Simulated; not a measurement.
# C6H7N (4-methylpyridine): B3LYP/6-31G(d) (spherical functions)

Aim: the energy change on altering one bond length of C6H7N (4-methylpyridine) at B3LYP/6-31G* (spherical functions), from 2 runs. 

The calculation is run with an electronic-structure code.

48 further runs of the same task are left out: 48 set aside as unsound or not needed. Runs told in other sessions of the task aren't counted.

## (1) The structure to begin with

C6H7N: 14 atoms, total charge 0, spin state singlet. As SMILES, `Cc1ccncc1`. The shape is that of a PBE0-D4/def2-TZVP optimisation.

Bond lengths: C1–C2 1.495 Å, C2–C3 1.390 Å, C3–C4 1.386 Å, C4–N5 1.328 Å, N5–C6 1.328 Å, C2–C7 1.390 Å, C6–C7 1.386 Å, C1–H8 1.091 Å, C1–H9 1.094 Å, C1–H10 1.091 Å, C3–H11 1.085 Å, C4–H12 1.087 Å, C6–H13 1.087 Å, C7–H14 1.085 Å. Some angles: C1–C2–C3 121.6°, C1–C2–C7 121.6°, C3–C2–C7 116.7°, C2–C3–C4 119.5°, C3–C4–N5 123.8°, C4–N5–C6 116.7°, N5–C6–C7 123.8°, C2–C7–C6 119.5°, C2–C1–H8 111.4°, C2–C1–H9 110.4°.

## (2) A single-point energy at B3LYP/6-31G(d) (spherical functions)

job.yaml reads:

```yaml
crystal:
  periodic: [false, false, false]
  atoms:
    - symbol: C
      position_ang: [0.541870, -1.232740, 1.488780]
    - symbol: C
      position_ang: [0.150090, -0.318230, 0.372420]
    - symbol: C
      position_ang: [-0.655680, -0.749850, -0.674620]
    - symbol: C
      position_ang: [-1.013820, 0.143300, -1.671650]
    - symbol: N
      position_ang: [-0.630010, 1.414730, -1.698780]
    - symbol: C
      position_ang: [0.142690, 1.825770, -0.699580]
    - symbol: C
      position_ang: [0.554800, 1.011070, 0.342840]
    - symbol: H
      position_ang: [0.605970, -2.268320, 1.150840]
    - symbol: H
      position_ang: [-0.200610, -1.195020, 2.291820]
    - symbol: H
      position_ang: [1.503460, -0.947210, 1.918320]
    - symbol: H
      position_ang: [-1.001930, -1.776910, -0.717720]
    - symbol: H
      position_ang: [-1.642380, -0.185140, -2.495360]
    - symbol: H
      position_ang: [0.455190, 2.866310, -0.732270]
    - symbol: H
      position_ang: [1.190340, 1.412240, 1.124970]
basis:
  gaussian:
    orbitals: 6-31G_st_-spherical.json
hamiltonian:
  xc: {name: B3LYP}
accuracy: high
output: {orbitals: {seedname: orbitals}}
```

The basis set 6-31G* is read from a file made from the Basis Set Exchange's data (not shown).

Started as:

```console
dft run job.yaml --threads 1 --pin off --max-ram 3480MiB --events-out events.jsonl --progress --plain --runs-dir runs
```

Standard output:

```text
Warning: RAYON_NUM_THREADS=1 ignored (pool sized by the plan → 1); use --threads N
Functional definition: B3LYP
  name "B3LYP"
  parameter a0 = 0.2
  parameter ax = 0.72
  parameter ac = 0.81
  exchange = (1 - a0 - ax)*slater_x + ax*b88_x + a0*exact_x
  correlation = (1 - ac)*vwn_rpa_c + ac*lyp_c
2824 factors; integrals over basis functions are off by at most 3.2e-9 eV
mean field evaluation 1: about -7818.1391 eV, gradient 5.4e1 eV
mean field evaluation 2: about -7816.9810 eV, gradient 5.9e1 eV
mean field evaluation 4: about -7825.5679 eV, gradient 4.0e0 eV
mean field evaluation 8: about -7825.9294 eV, gradient 2.1e-1 eV
mean field evaluation 16: about -7825.9296 eV, gradient 8.2e-5 eV
mean field -7825.92955041 eV, -287.5976063719 hartree, gradient 1.5e-8 eV, S^2 0.000000; 0 other end points of the search recorded, 0 dependent functions left out
reference -7825.92958910 eV, -287.5976077937 hartree; 25, 25 occupied and 87, 87 virtual orbitals, 2824 factors
Total energy: -7825.92958910 eV, -287.5976077937 hartree
```

Run time: 17 s. Hardware: 1 thread of Arm Neoverse V1, shared host; peak memory 0.48 GiB.

## (3) The distorted shape

in.yaml reads:

```yaml
crystal:
  periodic: [false, false, false]
  atoms:
    - {symbol: C, position_ang: [0.291870, -2.065172, 1.514932]}
    - {symbol: C, position_ang: [-0.099910, -1.150662, 0.398572]}
    - {symbol: C, position_ang: [-0.905680, -1.582282, -0.648468]}
    - {symbol: C, position_ang: [-1.263820, -0.689132, -1.645498]}
    - {symbol: N, position_ang: [-0.880010, 0.582298, -1.672628]}
    - {symbol: C, position_ang: [-0.107310, 0.993338, -0.673428]}
    - {symbol: C, position_ang: [0.304800, 0.178638, 0.368992]}
    - {symbol: H, position_ang: [0.355970, -3.100752, 1.176992]}
    - {symbol: H, position_ang: [-0.450610, -2.027452, 2.317972]}
    - {symbol: H, position_ang: [1.253460, -1.779642, 1.944472]}
    - {symbol: H, position_ang: [-1.251930, -2.609342, -0.691568]}
    - {symbol: H, position_ang: [-1.892380, -1.017572, -2.469208]}
    - {symbol: H, position_ang: [0.455190, 2.866310, -0.732270]}
    - {symbol: H, position_ang: [0.940340, 0.579808, 1.151122]}
basis:
  gaussian: {orbitals: 6-31G_st_-spherical.json}
hamiltonian: {xc: {name: B3LYP}}
accuracy: high
output: {orbitals: {seedname: orbitals}}
```

The basis set 6-31G* is read from a file made from the Basis Set Exchange's data (not shown).

Started as:

```console
dft run in.yaml --threads 1 --pin off --max-ram 3480MiB --events-out events.jsonl --progress --plain --runs-dir runs
```

Standard output:

```text
Warning: RAYON_NUM_THREADS=1 ignored (pool sized by the plan → 1); use --threads N
[... 7 set-up lines as earlier in the session ...]
2825 factors; integrals over basis functions are off by at most 3.3e-9 eV
mean field evaluation 1: about -7813.1617 eV, gradient 5.8e1 eV
mean field evaluation 2: about -7801.0494 eV, gradient 8.4e1 eV
mean field evaluation 4: about -7822.0837 eV, gradient 6.7e0 eV
mean field evaluation 8: about -7822.5262 eV, gradient 1.3e0 eV
mean field evaluation 16: about -7822.5309 eV, gradient 3.7e-4 eV
mean field -7822.53089284 eV, -287.4727080101 hartree, gradient 4.1e-8 eV, S^2 0.000000; 0 other end points of the search recorded, 0 dependent functions left out
reference -7822.53093393 eV, -287.4727095201 hartree; 25, 25 occupied and 87, 87 virtual orbitals, 2825 factors
Total energy: -7822.53093393 eV, -287.4727095201 hartree
```

Wall time 18 s (1 thread of Arm Neoverse V1, shared host); peak memory 0.48 GiB.

## (4) Outcome

At B3LYP/6-31G* (spherical functions):

| quantity | value |
| --- | --- |
| first shape: total energy | -287.59761 Eh |
| first shape: HOMO energy | -6.74 eV |
| first shape: LUMO energy | -0.42 eV |
| first shape: HOMO–LUMO gap | 6.33 eV |
| distorted shape: total energy | -287.47271 Eh |
| distorted shape: HOMO energy | -6.74 eV |
| distorted shape: LUMO energy | -1.53 eV |
| distorted shape: HOMO–LUMO gap | 5.21 eV |
| energy change with the C6–H13 bond stretched from 1.087 to 1.957 Å | 3.399 eV |

**Reading.** With the C6–H13 bond stretched from 1.087 to 1.957 Å the energy rises by 3.40 eV (328 kJ/mol). The first shape isn't relaxed at this level, so the change isn't measured from a minimum. A restricted reference can't describe the breaking bond well at this length.
